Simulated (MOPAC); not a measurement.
# PM6-D3H4 run of C8H17Br (1-bromooctane), part 2 of 2

MOPAC 23.2.5. Earlier steps stand in the parts before.

## 3. The doublet cation: a geometry optimisation at PM6-D3H4

Input file c8h17br.mop:

```
PM6-D3H4 CHARGE=1 DOUBLET DISP CYCLES=300 GNORM=0.05 UHF AUX(PRECISION=9) THREADS=1
optimise of C8H17Br

C     -2.994590 1    -2.578616 1    -1.734753 1
C     -1.588782 1    -2.070048 1    -1.403502 1
C     -1.624507 1    -0.671955 1    -0.763570 1
C     -0.209199 1    -0.171626 1    -0.431204 1
C     -0.247988 1     1.213658 1     0.233643 1
C      1.149898 1     1.814333 1     0.454165 1
C      1.943266 1     1.081275 1     1.550251 1
C      3.261794 1     1.793031 1     1.821708 1
Br     4.295516 1     0.835112 1     3.207338 1
H     -3.497060 1    -1.889003 1    -2.448509 1
H     -3.608869 1    -2.646028 1    -0.809651 1
H     -2.930215 1    -3.588745 1    -2.196796 1
H     -0.984217 1    -2.029908 1    -2.341105 1
H     -1.098654 1    -2.784540 1    -0.699407 1
H     -2.231328 1    -0.712449 1     0.171545 1
H     -2.114264 1     0.040478 1    -1.468250 1
H      0.391392 1    -0.115112 1    -1.369303 1
H      0.281492 1    -0.899280 1     0.256992 1
H     -0.826747 1     1.911206 1    -0.420044 1
H     -0.776794 1     1.135435 1     1.213157 1
H      1.027217 1     2.885049 1     0.748424 1
H      1.722243 1     1.776114 1    -0.503000 1
H      1.334182 1     1.042131 1     2.486914 1
H      2.144059 1     0.031176 1     1.223590 1
H      3.103834 1     2.816789 1     2.222599 1
H      3.912916 1     1.810790 1     0.921926 1
```

Run with:

```console
mopac c8h17br.mop
```

c8h17br.out:

```text
MOPAC v23.2.5
PM6-D3H4 CALCULATION RESULTS

 *  PM6-D3H4   - CORRECT DISPERSION AND HYDROGEN BOND TERMS USING THE D3H4 METHOD
 *  DOUBLET    - SPIN STATE DEFINED AS A DOUBLET
 *  UHF        - UNRESTRICTED HARTREE-FOCK CALCULATION
 *
 *
 *
 *                 CHARGE ON SYSTEM = +1
 *
 *
 *
 *  THREADS=1  - MULTI-THREADING NOT USED
 *  CYCLES=    - DO A MAXIMUM OF 300 STEPS
 *  GNORM      - EXIT WHEN GRADIENT NORM DROPS BELOW 0.050
 *  AUX        - OUTPUT AUXILIARY INFORMATION
 *  DISP       - PRINT DISPERSION AND HYDROGEN BOND ENERGIES
PM6-D3H4 CHARGE=1 DOUBLET DISP CYCLES=300 GNORM=0.05 UHF AUX(PRECISION=9) THREADS=1
 optimise of C8H17Br

   ATOM   CHEMICAL          X               Y               Z
  NUMBER   SYMBOL      (ANGSTROMS)     (ANGSTROMS)     (ANGSTROMS)

     1       C         -2.99459000  *  -2.57861600  *  -1.73475300  *
     2       C         -1.58878200  *  -2.07004800  *  -1.40350200  *
     3       C         -1.62450700  *  -0.67195500  *  -0.76357000  *
     4       C         -0.20919900  *  -0.17162600  *  -0.43120400  *
     5       C         -0.24798800  *   1.21365800  *   0.23364300  *
     6       C          1.14989800  *   1.81433300  *   0.45416500  *
     7       C          1.94326600  *   1.08127500  *   1.55025100  *
     8       C          3.26179400  *   1.79303100  *   1.82170800  *
     9      Br          4.29551600  *   0.83511200  *   3.20733800  *
    10       H         -3.49706000  *  -1.88900300  *  -2.44850900  *
    11       H         -3.60886900  *  -2.64602800  *  -0.80965100  *
    12       H         -2.93021500  *  -3.58874500  *  -2.19679600  *
    13       H         -0.98421700  *  -2.02990800  *  -2.34110500  *
    14       H         -1.09865400  *  -2.78454000  *  -0.69940700  *
    15       H         -2.23132800  *  -0.71244900  *   0.17154500  *
    16       H         -2.11426400  *   0.04047800  *  -1.46825000  *
    17       H          0.39139200  *  -0.11511200  *  -1.36930300  *
    18       H          0.28149200  *  -0.89928000  *   0.25699200  *
    19       H         -0.82674700  *   1.91120600  *  -0.42004400  *
    20       H         -0.77679400  *   1.13543500  *   1.21315700  *
    21       H          1.02721700  *   2.88504900  *   0.74842400  *
    22       H          1.72224300  *   1.77611400  *  -0.50300000  *
    23       H          1.33418200  *   1.04213100  *   2.48691400  *
    24       H          2.14405900  *   0.03117600  *   1.22359000  *
    25       H          3.10383400  *   2.81678900  *   2.22259900  *
    26       H          3.91291600  *   1.81079000  *   0.92192600  *

          CARTESIAN COORDINATES

    NO.       ATOM           X           Y           Z

     1         C         -2.9946     -2.5786     -1.7348
     2         C         -1.5888     -2.0700     -1.4035
     3         C         -1.6245     -0.6720     -0.7636
     4         C         -0.2092     -0.1716     -0.4312
     5         C         -0.2480      1.2137      0.2336
     6         C          1.1499      1.8143      0.4542
     7         C          1.9433      1.0813      1.5503
     8         C          3.2618      1.7930      1.8217
     9        Br          4.2955      0.8351      3.2073
    10         H         -3.4971     -1.8890     -2.4485
    11         H         -3.6089     -2.6460     -0.8097
    12         H         -2.9302     -3.5887     -2.1968
    13         H         -0.9842     -2.0299     -2.3411
    14         H         -1.0987     -2.7845     -0.6994
    15         H         -2.2313     -0.7124      0.1715
    16         H         -2.1143      0.0405     -1.4683
    17         H          0.3914     -0.1151     -1.3693
    18         H          0.2815     -0.8993      0.2570
    19         H         -0.8267      1.9112     -0.4200
    20         H         -0.7768      1.1354      1.2132
    21         H          1.0272      2.8850      0.7484
    22         H          1.7222      1.7761     -0.5030
    23         H          1.3342      1.0421      2.4869
    24         H          2.1441      0.0312      1.2236
    25         H          3.1038      2.8168      2.2226
    26         H          3.9129      1.8108      0.9219

           Empirical Formula: C8 H17 Br  =    26 atoms

      MOLECULAR POINT GROUP   :   C1

 DOUBLET STATE CALCULATION

          UHF CALCULATION, NO. OF ALPHA ELECTRONS =   28
                           NO. OF BETA  ELECTRONS =   27

          Geometry optimization using EF

          DIAGONAL MATRIX USED AS START HESSIAN

 CYCLE:     1 TIME:   0.039 TIME LEFT:  2.00D  GRAD.:    26.639 HEAT:  205.8109
 CYCLE:     2 TIME:   0.023 TIME LEFT:  2.00D  GRAD.:    17.193 HEAT:  205.4882
 CYCLE:     3 TIME:   0.027 TIME LEFT:  2.00D  GRAD.:    14.392 HEAT:  205.3671
 CYCLE:     4 TIME:   0.012 TIME LEFT:  2.00D  GRAD.:    13.814 HEAT:  205.2938
 CYCLE:     5 TIME:   0.012 TIME LEFT:  2.00D  GRAD.:    13.775 HEAT:  205.2654
 CYCLE:     6 TIME:   0.027 TIME LEFT:  2.00D  GRAD.:     7.572 HEAT:  205.1960
 CYCLE:     7 TIME:   0.023 TIME LEFT:  2.00D  GRAD.:     5.328 HEAT:  205.1740
 CYCLE:     8 TIME:   0.012 TIME LEFT:  2.00D  GRAD.:     5.830 HEAT:  205.1590
 CYCLE:     9 TIME:   0.012 TIME LEFT:  2.00D  GRAD.:     6.360 HEAT:  205.1436
 CYCLE:    10 TIME:   0.031 TIME LEFT:  2.00D  GRAD.:     4.413 HEAT:  205.1302
[... 135 lines of further cycles ...]
 CYCLE:   146 TIME:   0.016 TIME LEFT:  2.00D  GRAD.:     0.145 HEAT:  205.0946
 CYCLE:   147 TIME:   0.016 TIME LEFT:  2.00D  GRAD.:     0.194 HEAT:  205.0948
 CYCLE:   148 TIME:   0.016 TIME LEFT:  2.00D  GRAD.:     0.101 HEAT:  205.0949
 CYCLE:   149 TIME:   0.020 TIME LEFT:  2.00D  GRAD.:     1.491 HEAT:  205.0986
 CYCLE:   150 TIME:   0.020 TIME LEFT:  2.00D  GRAD.:     0.105 HEAT:  205.0949
 CYCLE:   151 TIME:   0.012 TIME LEFT:  2.00D  GRAD.:     0.195 HEAT:  205.0952
 CYCLE:   152 TIME:   0.012 TIME LEFT:  2.00D  GRAD.:     0.141 HEAT:  205.0953
 CYCLE:   153 TIME:   0.016 TIME LEFT:  2.00D  GRAD.:     0.460 HEAT:  205.0954
 CYCLE:   154 TIME:   0.012 TIME LEFT:  2.00D  GRAD.:     0.450 HEAT:  205.0957
 CYCLE:   155 TIME:   0.016 TIME LEFT:  2.00D  GRAD.:     0.213 HEAT:  205.0952

 HEAT OF FORMATION IS ESSENTIALLY STATIONARY

 -------------------------------------------------------------------------------
 PM6-D3H4 CHARGE=1 DOUBLET DISP CYCLES=300 GNORM=0.05 UHF AUX(PRECISION=9) THREADS=1
 optimise of C8H17Br

     GEOMETRY OPTIMISED USING EIGENVECTOR FOLLOWING (EF).
     SCF FIELD WAS ACHIEVED

                              PM6-D3H4 CALCULATION

          FINAL HEAT OF FORMATION =        205.09520 KCAL/MOL =     858.11831 KJ/MOL

          TOTAL ENERGY            =     -32984.90610 KCAL/MOL = ELECTRONIC ENERGY + CORE-CORE REPULSION
          ENERGY OF ATOMS         =      33175.46644 KCAL/MOL
                              SUM =        190.56033 KCAL/MOL
          DISPERSION ENERGY       =         -3.14325 KCAL/MOL
          H - H CORRECTION ENERGY =         17.67811 KCAL/MOL
                              SUM =        205.09520 KCAL/MOL = FINAL HEAT OF FORMATION

          TOTAL ENERGY            =      -1430.36091 EV
          ELECTRONIC ENERGY       =      -7609.18032 EV
          CORE-CORE REPULSION     =       6178.81942 EV
          COSMO AREA              =        221.56 SQUARE ANGSTROMS
          COSMO VOLUME            =        221.45 CUBIC ANGSTROMS

          GRADIENT NORM           =          0.21278          =       0.04173 PER ATOM
          IONIZATION POTENTIAL    =         13.324736 EV
          ALPHA SOMO LUMO (EV)    =        -13.325 -6.374
          BETA  SOMO LUMO (EV)    =        -13.325 -9.536
          NO. OF ALPHA ELECTRONS  =         28
          NO. OF BETA  ELECTRONS  =         27
          MOLECULAR WEIGHT        =        193.1263         POINT GROUP:  C1

          MOLECULAR DIMENSIONS (Angstroms)

            Atom       Atom       Distance
            H    12   Br     9    10.09587
            H    19    H    14     4.03078
            H    20    H    26     3.03022

          SCF CALCULATIONS        =        166

          WALL-CLOCK TIME         =      2.367 SECONDS
          COMPUTATION TIME        =      2.306 SECONDS

   ATOM   CHEMICAL          X               Y               Z
  NUMBER   SYMBOL      (ANGSTROMS)     (ANGSTROMS)     (ANGSTROMS)

     1       C         -2.99965796  *  -2.54908778  *  -1.77603167  *
     2       C         -1.59818802  *  -2.08728628  *  -1.37023125  *
     3       C         -1.62155135  *  -0.66680101  *  -0.78052753  *
     4       C         -0.20961192  *  -0.19825684  *  -0.38800437  *
     5       C         -0.25077580  *   1.20061275  *   0.24563028  *
     6       C          1.13991429  *   1.81819193  *   0.46395515  *
     7       C          1.94362794  *   1.05016795  *   1.54361019  *
     8       C          3.21539186  *   1.80089355  *   1.82836482  *
     9      Br          4.34707865  *   0.85716628  *   3.18971999  *
    10       H         -3.42391117  *  -1.87442600  *  -2.55318605  *
    11       H         -3.68119172  *  -2.55330862  *  -0.89631190  *
    12       H         -2.95102744  *  -3.58128217  *  -2.19213664  *
    13       H         -0.93633236  *  -2.10465038  *  -2.26963259  *
    14       H         -1.18652067  *  -2.79779947  *  -0.61415808  *
    15       H         -2.28383068  *  -0.65613866  *   0.11757134  *
    16       H         -2.05027662  *   0.03233563  *  -1.53822386  *
    17       H          0.42973298  *  -0.17771097  *  -1.30260458  *
    18       H          0.22074286  *  -0.93039289  *   0.33336933  *
    19       H         -0.82034435  *   1.88479335  *  -0.43723647  *
    20       H         -0.80410933  *   1.15132294  *   1.21391536  *
    21       H          1.00131154  *   2.88030273  *   0.78335641  *
    22       H          1.69987028  *   1.80152695  *  -0.50270456  *
    23       H          1.30402888  *   0.95619815  *   2.45945441  *
    24       H          2.15068952  *   0.01868279  *   1.15589975  *
    25       H          3.05627508  *   2.80745958  *   2.30454538  *
    26       H          3.90918693  *   1.87449078  *   0.94585350  *

                             CARTESIAN COORDINATES

   1    C       -2.999657955    -2.549087776    -1.776031675
   2    C       -1.598188019    -2.087286276    -1.370231250
   3    C       -1.621551352    -0.666801012    -0.780527527
   4    C       -0.209611918    -0.198256840    -0.388004368
   5    C       -0.250775802     1.200612750     0.245630279
   6    C        1.139914287     1.818191932     0.463955150
   7    C        1.943627936     1.050167948     1.543610192
   8    C        3.215391855     1.800893553     1.828364824
   9   Br        4.347078649     0.857166280     3.189719988
  10    H       -3.423911170    -1.874426003    -2.553186053
  11    H       -3.681191718    -2.553308624    -0.896311900
  12    H       -2.951027440    -3.581282168    -2.192136638
  13    H       -0.936332356    -2.104650375    -2.269632594
  14    H       -1.186520672    -2.797799467    -0.614158083
  15    H       -2.283830683    -0.656138658     0.117571341
  16    H       -2.050276624     0.032335629    -1.538223859
  17    H        0.429732977    -0.177710974    -1.302604585
  18    H        0.220742860    -0.930392886     0.333369329
  19    H       -0.820344346     1.884793354    -0.437236472
  20    H       -0.804109332     1.151322940     1.213915362
  21    H        1.001311538     2.880302727     0.783356409
  22    H        1.699870279     1.801526950    -0.502704562
  23    H        1.304028880     0.956198155     2.459454407
  24    H        2.150689525     0.018682788     1.155899751
  25    H        3.056275081     2.807459576     2.304545382
  26    H        3.909186929     1.874490783     0.945853505

           Empirical Formula: C8 H17 Br  =    26 atoms

      MOLECULAR POINT GROUP   :   C1

          ALPHA EIGENVALUES
 -33.60566 -32.09672 -30.98598 -29.61050 -27.60968 -25.98422 -24.32474 -22.84919
 -22.09094 -21.83238 -19.95875 -19.79543 -19.26661 -18.71743 -18.09673 -17.65342
 -17.37440 -16.91744 -16.81489 -16.26315 -15.70815 -15.63134 -15.04117 -14.66810
 -14.10291 -13.88483 -13.56278 -13.32474  -6.37426  -1.41548  -0.65892  -0.40980
  -0.16081   0.78218   1.03474   1.34687   1.69191   1.86863   2.07975   2.41165
   2.47143   2.71567   2.78221   3.19490   3.41884   3.59407   3.75374   3.98118
   4.15987   4.31577   4.33632   4.49818   5.03728 100.35017 100.53577 100.89309
 102.05372 102.22251

           BETA EIGENVALUES
 -33.42469 -31.18232 -29.76592 -27.94196 -26.83533 -25.82483 -24.31351 -22.82519
 -22.08553 -21.32251 -19.84660 -19.53758 -18.79050 -18.34258 -17.35513 -17.21551
 -16.89550 -16.76372 -16.24546 -15.69882 -15.62926 -15.03754 -14.66617 -14.10262
 -13.88451 -13.56278 -13.32474  -9.53584  -6.22225  -1.42623  -0.62179  -0.38555
  -0.15704   0.77963   1.03560   1.34667   1.69208   1.86836   2.07897   2.41142
   2.47076   2.71530   2.78218   3.19476   3.41849   3.59407   3.75373   3.98118
   4.15987   4.31577   4.33632   4.49818   5.03728 102.57118 102.74384 103.56334
 103.76684 104.10943

              NET ATOMIC CHARGES AND DIPOLE CONTRIBUTIONS

  ATOM NO.   TYPE          CHARGE      No. of ELECS.   s-Pop       p-Pop       d-Pop
    1          C          -0.462194        4.4622     1.09121     3.37099
    2          C          -0.225305        4.2253     1.08629     3.13902
    3          C          -0.267942        4.2679     1.09350     3.17444
    4          C          -0.265676        4.2657     1.09230     3.17338
    5          C          -0.264565        4.2646     1.09388     3.17068
    6          C          -0.241494        4.2415     1.09723     3.14426
    7          C          -0.324975        4.3250     1.10100     3.22398
    8          C          -0.100770        4.1008     1.16386     2.93691
    9         Br           0.517668        6.4823     1.98602     4.48754     0.00877
   10          H           0.152895        0.8471     0.84710
   11          H           0.151347        0.8487     0.84865
   12          H           0.154177        0.8458     0.84582
   13          H           0.129723        0.8703     0.87028
   14          H           0.126159        0.8738     0.87384
   15          H           0.138308        0.8617     0.86169
   16          H           0.141591        0.8584     0.85841
   17          H           0.137442        0.8626     0.86256
   18          H           0.125605        0.8744     0.87439
   19          H           0.158516        0.8415     0.84148
   20          H           0.144092        0.8559     0.85591
   21          H           0.143435        0.8566     0.85656
   22          H           0.150387        0.8496     0.84961
   23          H           0.181971        0.8180     0.81803
   24          H           0.183513        0.8165     0.81649
   25          H           0.207795        0.7922     0.79221
   26          H           0.208297        0.7917     0.79170
 DIPOLE           X         Y         Z       TOTAL
 POINT-CHG.     7.103     4.296     4.053     9.238
 HYBRID         0.808    -0.166     0.726     1.099
 SUM            7.911     4.130     4.780    10.124

          ATOMIC ORBITAL ELECTRON POPULATIONS

     Atom    s        px        py        pz      x^2-y^2     xz        z^2       yz        xy
    1  C   1.09121   1.05317   1.15723   1.16058
    2  C   1.08629   1.02961   1.00234   1.10707
    3  C   1.09350   1.00583   1.04311   1.12550
    4  C   1.09230   1.06476   0.99970   1.10891
    5  C   1.09388   0.98537   1.04726   1.13806
    6  C   1.09723   1.03228   1.07427   1.03771
    7  C   1.10100   0.97341   1.10800   1.14257
    8  C   1.16386   0.98542   1.02543   0.92606
    9 Br   1.98602   1.60667   1.64503   1.23584   0.00101   0.00259   0.00159   0.00200   0.00157
   10  H   0.84710
   11  H   0.84865
   12  H   0.84582
   13  H   0.87028
   14  H   0.87384
   15  H   0.86169
   16  H   0.85841
   17  H   0.86256
   18  H   0.87439
   19  H   0.84148
   20  H   0.85591
   21  H   0.85656
   22  H   0.84961
   23  H   0.81803
   24  H   0.81649
   25  H   0.79221
   26  H   0.79170

                    (SZ)    =    0.500000
                    (S**2)  =    0.756341

          ATOMIC ORBITAL SPIN POPULATIONS

    Atom   Total    s     px     py     pz   x^2-y^2  xz     z^2    yz     xy
         Atomic
    1  C -0.0000 -0.000 -0.000 -0.000  0.000
    2  C -0.0000  0.000  0.000 -0.000  0.000
    3  C -0.0000 -0.000 -0.000 -0.000 -0.000
    4  C  0.0000  0.000 -0.000  0.000  0.000
    5  C -0.0005 -0.000 -0.000  0.000 -0.000
    6  C -0.0057 -0.001 -0.002 -0.001 -0.002
    7  C -0.0004  0.000 -0.000  0.000 -0.000
    8  C -0.0319 -0.001 -0.007 -0.013 -0.011
    9 Br  0.9959  0.004  0.220  0.245  0.526  0.000  0.000 -0.000  0.000 -0.000
   10  H  0.0000  0.000
   11  H -0.0000 -0.000
   12  H -0.0000 -0.000
   13  H -0.0000 -0.000
   14  H  0.0000  0.000
   15  H  0.0000  0.000
   16  H  0.0000  0.000
   17  H -0.0000 -0.000
   18  H -0.0000 -0.000
   19  H -0.0003 -0.000
   20  H  0.0000  0.000
   21  H  0.0002  0.000
   22  H  0.0002  0.000
   23  H  0.0003  0.000
   24  H  0.0002  0.000
   25  H  0.0209  0.021
   26  H  0.0211  0.021

 *                    *
 * JOB ENDED NORMALLY *
 *                    *

 TOTAL JOB TIME:             2.37 SECONDS

 == MOPAC DONE ==
```

Run time: 2.7 s. Hardware: 1 thread of Arm Neoverse N1, shared host.

Step by step:

| step | energy from the first frame kept (eV) | largest force (eV/Å) |
| --- | --- | --- |
| 0 | 0.0000 | 0.7609 |
| 7 | -0.0283 | 0.1006 |
| 14 | -0.0301 | 0.0547 |
| 21 | -0.0305 | 0.0169 |
| 28 | -0.0308 | 0.0077 |
| 35 | -0.0308 | 0.0059 |
| 42 | -0.0309 | 0.0055 |
| 49 | -0.0309 | 0.0027 |
| 56 | -0.0309 | 0.0014 |
| 63 | -0.0309 | 0.0049 |
| 70 | -0.0310 | 0.0030 |
| 77 | -0.0310 | 0.0019 |
| 84 | -0.0310 | 0.0029 |
| 91 | -0.0310 | 0.0032 |
| 98 | -0.0310 | 0.0049 |
| 105 | -0.0310 | 0.0012 |
| 112 | -0.0310 | 0.0030 |
| 119 | -0.0311 | 0.0016 |
| 126 | -0.0311 | 0.0040 |
| 133 | -0.0311 | 0.0023 |
| 140 | -0.0311 | 0.0013 |
| 147 | -0.0310 | 0.0020 |
| 154 | -0.0310 | 0.0033 |

After the run. Some bond lengths: C1–C2 1.530 Å, C2–C3 1.538 Å, C3–C4 1.539 Å, C4–C5 1.536 Å, C5–C6 1.537 Å, C6–C7 1.550 Å, C7–C8 1.504 Å, C8–Br9 2.006 Å, C1–H10 1.113 Å, C1–H11 1.113 Å, C1–H12 1.114 Å, C2–H13 1.117 Å, C2–H14 1.116 Å, C3–H15 1.116 Å, C3–H16 1.117 Å, C4–H17 1.116 Å. Some angles: C1–C2–C3 111.5°, C2–C3–C4 111.4°, C3–C4–C5 111.0°, C4–C5–C6 113.6°, C5–C6–C7 111.7°, C6–C7–C8 108.8°, C7–C8–Br9 111.8°, C1–C2–H13 108.9°, C1–C2–H14 109.0°, C3–C2–H13 109.4°.

## 4. Outcome

What follows sums up all 2 parts.

Level: PM6-D3H4.

```
                                                               quantity           value
                               run 1, PM6-D3H4: total energy at the end    -52.93424 Eh
                                         run 1, PM6-D3H4: dipole moment          2.19 D
                                           run 1, PM6-D3H4: HOMO energy       -10.47 eV
                                           run 1, PM6-D3H4: LUMO energy        -0.02 eV
                                         run 1, PM6-D3H4: HOMO–LUMO gap        10.45 eV
                                     run 1, PM6-D3H4: dispersion energy   -12.99 kJ/mol
                                     run 1, PM6-D3H4: heat of formation  -26.5 kcal/mol
                                doublet cation: total energy at the end    -52.56479 Eh
                             doublet cation: HOMO energy (over α and β)       -13.32 eV
                             doublet cation: LUMO energy (over α and β)        -9.54 eV
                                      doublet cation: dispersion energy   -13.15 kJ/mol
                                      doublet cation: heat of formation  205.1 kcal/mol
                                                   doublet cation: ⟨S²⟩           0.756
adiabatic ionisation energy (to the doublet cation, no zero-point term)       10.041 eV
```

What this shows: The adiabatic ionisation energy (to the doublet cation, no zero-point term) is 10.04 eV (232 kcal/mol). The optimisation (run 1, PM6-D3H4) took 63 steps and changed the energy by -0.247 eV. Mulliken charges (run 1, PM6-D3H4) run from -0.59 on C1 to +0.19 on H24. The measured heat of formation at 298 K is -45.2 kcal/mol (CRC Handbook of Chemistry and Physics); the method is off by +18.8 kcal/mol. The optimisation (doublet cation) took 154 steps and changed the energy by -0.031 eV.
